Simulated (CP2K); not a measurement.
# CH5NOSi (SMILES CO[Si]N) at MNDO

Aim: the vertical singlet–triplet gap of CH5NOSi at MNDO, from 2 runs. 

Program for the calculation: CP2K 2026.2.

1 further run of the same task is left out (it didn't finish).

## Step 1: The system as given

CH5NOSi has 9 atoms, charge 0, and is taken as a singlet. SMILES: `CO[Si]N`. Geometry: relaxed at GFN2-xTB. This is one conformer, not always the lowest.

Bond lengths: C1–O2 1.380 Å, O2–Si3 1.654 Å, Si3–N4 1.705 Å, C1–H5 1.094 Å, C1–H6 1.095 Å, C1–H7 1.095 Å, N4–H8 1.004 Å, N4–H9 1.011 Å. Some angles: C1–O2–Si3 128.1°, O2–Si3–N4 95.2°, O2–C1–H5 109.3°, O2–C1–H6 112.0°, O2–C1–H7 109.7°, Si3–N4–H8 123.4°, Si3–N4–H9 123.5°, H5–C1–H6 108.7°, H5–C1–H7 108.6°, H6–C1–H7 108.5°.

## Step 2: Energy and gradient at MNDO

gas.inp reads:

```
&FORCE_EVAL
    METHOD QS
    &DFT
        &QS
            METHOD MNDO
            EPS_DEFAULT 1.0E-10
            &SE
                &COULOMB
                    CUTOFF [angstrom] 50
                    RC_RANGE [angstrom] 0
                &END COULOMB
                &EXCHANGE
                    CUTOFF [angstrom] 50
                    RC_RANGE [angstrom] 0
                &END EXCHANGE
            &END SE
        &END QS
        ! isolated system
        &POISSON
            PERIODIC NONE
            POISSON_SOLVER ANALYTIC
        &END POISSON
        &SCF
            SCF_GUESS ATOMIC
            EPS_SCF 1.0E-06
            MAX_SCF 100
            ADDED_MOS 8
            &DIAGONALIZATION
                ALGORITHM STANDARD
            &END DIAGONALIZATION
            &MIXING
                METHOD DIRECT_P_MIXING
                ALPHA 0.4
            &END MIXING
        &END SCF
        ! extra output
        &PRINT
            &MOMENTS
                PERIODIC F
                REFERENCE COM
                MAX_MOMENT 1
            &END MOMENTS
            &MO ON
                ENERGIES T
                OCCUPATION_NUMBERS T
                NDIGITS 6
                &EACH
                    QS_SCF 0
                &END EACH
                ADD_LAST NUMERIC
            &END MO
            &HIRSHFELD OFF
            &END HIRSHFELD
        &END PRINT
    &END DFT
    ! atoms, cell and kinds
    &SUBSYS
        ! box in angstrom
        &CELL
            ABC 9.7 10.7 13.1
            PERIODIC NONE
        &END CELL
        &COORD
            UNIT bohr
            C     -0.1150465     0.9702043    -3.0331616
            O      0.1545229     0.4270970    -0.4961476
            Si    -1.1823638    -1.8822806     1.1331932
            N      0.2548296    -1.1451173     3.9220888
            H     -0.6090398     2.9652071    -3.2562060
            H     -1.5894486    -0.1799964    -3.9190085
            H      1.6713116     0.6194522    -4.0160271
            H     -0.0653467    -2.0806829     5.5411116
            H      1.4805815     0.3061167     4.1241572
        &END COORD
        &TOPOLOGY
            &CENTER_COORDINATES
            &END CENTER_COORDINATES
        &END TOPOLOGY
    &END SUBSYS
    ! extra output
    &PRINT
        &FORCES ON
        &END FORCES
    &END PRINT
&END FORCE_EVAL

&GLOBAL
    PROJECT gas
    RUN_TYPE ENERGY_FORCE
    PRINT_LEVEL MEDIUM
&END GLOBAL
```

The run is started by

```bash
OMP_NUM_THREADS=1 cp2k.psmp -i gas.inp -o gas.out
```

Output:

```text
CP2K| version string:                                       CP2K version 2026.2
[...]
 GLOBAL| Method name                                                        CP2K
[...]
 GLOBAL| Run type                                                   ENERGY_FORCE
[...]
                             - Atoms:                                          9
[...]
                             - Spherical basis functions:                     21
[...]
 Number of electrons:                                                         24
[...]
     1 P_Mix/Diag. 0.40E+00    0.0     0.79555165       -23.6416405426 -2.36E+01
[...]
    16 DIIS/Diag.  0.11E-06    0.0     0.00000021       -30.0300039233 -6.97E-12
  *** SCF run converged in    16 steps ***
  Core-core repulsion energy [eV]:                           1445.85310759740560
  Core Hamiltonian energy [eV]:                             -1330.20127607858831
  Two-electron integral energy [eV]:                        -1865.61959098035095
  Electronic energy [eV]:                                   -2263.01107156876378
  Total energy [eV]:                                         -817.15796397135796
  Atomic reference energy [eV]:                               814.19648884338949
  Heat of formation [kcal/mol]:                               -68.29324425235714
[...]
 SE_DIPOLE| Moment [Debye]          0.49457610       0.56002557       0.06862304
 SE_DIPOLE| Derivative [a.u.]       0.00000000       0.00000000       0.00000000
 ENERGY| Total FORCE_EVAL ( QS ) energy [hartree]            -30.030003923320336
 FORCES| Atomic forces [hartree/bohr]
 FORCES|   Atom     x               y               z               |f|
 FORCES|      1  5.20884683E-03 -4.53619569E-03  3.08787287E-02   3.16418243E-02
 FORCES|      2 -8.57296318E-03 -6.86237167E-03 -1.14771777E-02   1.58843776E-02
 FORCES|      3  1.45289734E-02  1.29772290E-02  1.38452365E-02   2.38995840E-02
 FORCES|      4 -3.39840807E-03 -3.05466301E-03 -1.03548100E-03   4.68533504E-03
 FORCES|      5 -4.97766991E-03  1.86291244E-02 -4.55863282E-03   1.98142022E-02
 FORCES|      6 -1.37338165E-02 -9.73976294E-03 -1.06432588E-02   1.99188267E-02
 FORCES|      7  1.57826498E-02 -2.86884085E-03 -1.12983971E-02   1.96208068E-02
 FORCES|      8  6.17616378E-03  1.08337364E-02 -1.07656282E-02   1.64746349E-02
 FORCES|      9 -1.10137761E-02 -1.53782556E-02  5.05461034E-03   1.95791496E-02
 FORCES| Sum    -9.71445147E-17 -2.82759927E-16 -2.16493490E-15
 FORCES| Total atomic force                                       2.18548241E-15
[...]
```

Run time: 0.47 s. Hardware: 1 thread of Arm Neoverse N1, shared host; peak memory 0.13 GiB.

## Step 3: The triplet at the same level

mol.inp reads:

```
&FORCE_EVAL
 METHOD Quickstep
 &DFT
  MULTIPLICITY 3
  UKS T
  &QS
   METHOD MNDO
   EPS_DEFAULT 1.0E-10
   &SE
    &COULOMB
     CUTOFF [angstrom] 50
     RC_RANGE [angstrom] 0
    &END COULOMB
    &EXCHANGE
     CUTOFF [angstrom] 50
     RC_RANGE [angstrom] 0
    &END EXCHANGE
   &END SE
  &END QS
  &POISSON
   PERIODIC NONE
   POISSON_SOLVER ANALYTIC
  &END POISSON
  # self-consistent field
  &SCF
   SCF_GUESS ATOMIC
   EPS_SCF 1.0E-06
   MAX_SCF 80
   &DIAGONALIZATION
    ALGORITHM STANDARD
   &END DIAGONALIZATION
   &MIXING
    METHOD DIRECT_P_MIXING
    ALPHA 0.4
   &END MIXING
  &END SCF
  # extra output
  &PRINT
   &MOMENTS
    PERIODIC F
    REFERENCE COM
    MAX_MOMENT 1
   &END MOMENTS
   &MO ON
    ENERGIES T
    OCCUPATION_NUMBERS T
    NDIGITS 6
    &EACH
     QS_SCF 0
    &END EACH
    ADD_LAST NUMERIC
   &END MO
   &HIRSHFELD OFF
   &END HIRSHFELD
  &END PRINT
 &END DFT
 # atoms, cell and kinds
 &SUBSYS
  # box in angstrom
  &CELL
   ABC 9.7 10.7 13.1
   PERIODIC NONE
  &END CELL
  &COORD
   UNIT bohr
   C     -0.1150465     0.9702043    -3.0331616
   O      0.1545229     0.4270970    -0.4961476
   Si    -1.1823638    -1.8822806     1.1331932
   N      0.2548296    -1.1451173     3.9220888
   H     -0.6090398     2.9652071    -3.2562060
   H     -1.5894486    -0.1799964    -3.9190085
   H      1.6713116     0.6194522    -4.0160271
   H     -0.0653467    -2.0806829     5.5411116
   H      1.4805815     0.3061167     4.1241572
  &END COORD
  &TOPOLOGY
   &CENTER_COORDINATES
   &END CENTER_COORDINATES
  &END TOPOLOGY
 &END SUBSYS
 &PRINT
  &FORCES ON
  &END FORCES
 &END PRINT
&END FORCE_EVAL
&GLOBAL
 PROJECT_NAME mol
 RUN_TYPE ENERGY_FORCE
 PRINT_LEVEL MEDIUM
&END GLOBAL
```

The run is started by

```bash
OMP_NUM_THREADS=1 cp2k.psmp -i mol.inp > mol.out 2>&1
```

Output:

```text
CP2K| version string:                                       CP2K version 2026.2
[...]
 GLOBAL| Method name                                                        CP2K
[...]
 GLOBAL| Run type                                                   ENERGY_FORCE
[...]
                             - Atoms:                                          9
[...]
                             - Spherical basis functions:                     21
[...]
 Number of electrons:                                                         13
[...]
     1 P_Mix/Diag. 0.40E+00    0.0     0.40132140       -23.6416405426 -2.36E+01
[...]
    17 DIIS/Diag.  0.45E-06    0.0     0.00000083       -29.9343085646 -1.41E-11
  *** SCF run converged in    17 steps ***
  Core-core repulsion energy [eV]:                           1445.85310759740560
  Core Hamiltonian energy [eV]:                             -1317.56100520479526
  Two-electron integral energy [eV]:                        -1885.69212644806362
  Electronic energy [eV]:                                   -2260.40706842882673
  Total energy [eV]:                                         -814.55396083142125
  Atomic reference energy [eV]:                               814.19648884338949
  Heat of formation [kcal/mol]:                                -8.24350053170312
[...]
 SE_DIPOLE| Moment [Debye]          1.56770396       1.70421301       0.56376567
 SE_DIPOLE| Derivative [a.u.]       0.00000000       0.00000000       0.00000000
 ENERGY| Total FORCE_EVAL ( QS ) energy [hartree]            -29.934308564585038
 FORCES| Atomic forces [hartree/bohr]
 FORCES|   Atom     x               y               z               |f|
 FORCES|      1  3.17805128E-03 -7.49961011E-03  3.05080047E-02   3.15766134E-02
 FORCES|      2 -1.03014046E-02 -2.02395987E-03 -2.62961425E-02   2.83143508E-02
 FORCES|      3  2.31530442E-02  2.33973168E-02  1.41919033E-02   3.58456135E-02
 FORCES|      4 -3.17200387E-03 -1.29271611E-02  2.29342193E-02   2.65170043E-02
 FORCES|      5 -5.04023238E-03  1.86768588E-02 -4.12165736E-03   1.97792077E-02
 FORCES|      6 -1.39374916E-02 -9.73799992E-03 -1.12797113E-02   2.04037791E-02
 FORCES|      7  1.59267827E-02 -3.08716445E-03 -1.13671798E-02   1.98092345E-02
 FORCES|      8  4.54597290E-03  1.04515829E-02 -1.35672954E-02   1.77192821E-02
 FORCES|      9 -1.43527186E-02 -1.72498631E-02 -1.00214089E-03   2.24624708E-02
 FORCES| Sum    -1.04083409E-16 -4.09394740E-16 -1.80411242E-16
 FORCES| Total atomic force                                       4.59331716E-16
[...]
```

Run time: 0.51 s. Hardware: 1 thread of Arm Neoverse N1, shared host; peak memory 0.13 GiB.

## Step 4: Summary of results

At MNDO:

| quantity | value |
| --- | --- |
| singlet: total energy | -30.03000 Eh |
| singlet: dipole moment | 0.75 D |
| singlet: HOMO energy | -8.77 eV |
| singlet: LUMO energy | 1.39 eV |
| singlet: HOMO–LUMO gap | 10.16 eV |
| singlet: heat of formation at this unrelaxed shape | -68.3 kcal/mol |
| singlet: largest force on an atom | 1.627 eV/Å |
| triplet: total energy | -29.93431 Eh |
| triplet: dipole moment | 2.38 D |
| triplet: HOMO energy (highest over α and β) | -6.16 eV |
| triplet: heat of formation at this unrelaxed shape | -8.2 kcal/mol |
| triplet: largest force on an atom | 1.843 eV/Å |
| vertical energy of the triplet above the singlet | 2.604 eV |

At this shape the triplet lies 2.60 eV (251 kJ/mol) above the singlet. The largest force (singlet) is 1.63 eV/Å: the shape isn't a stationary point for this species at this level.
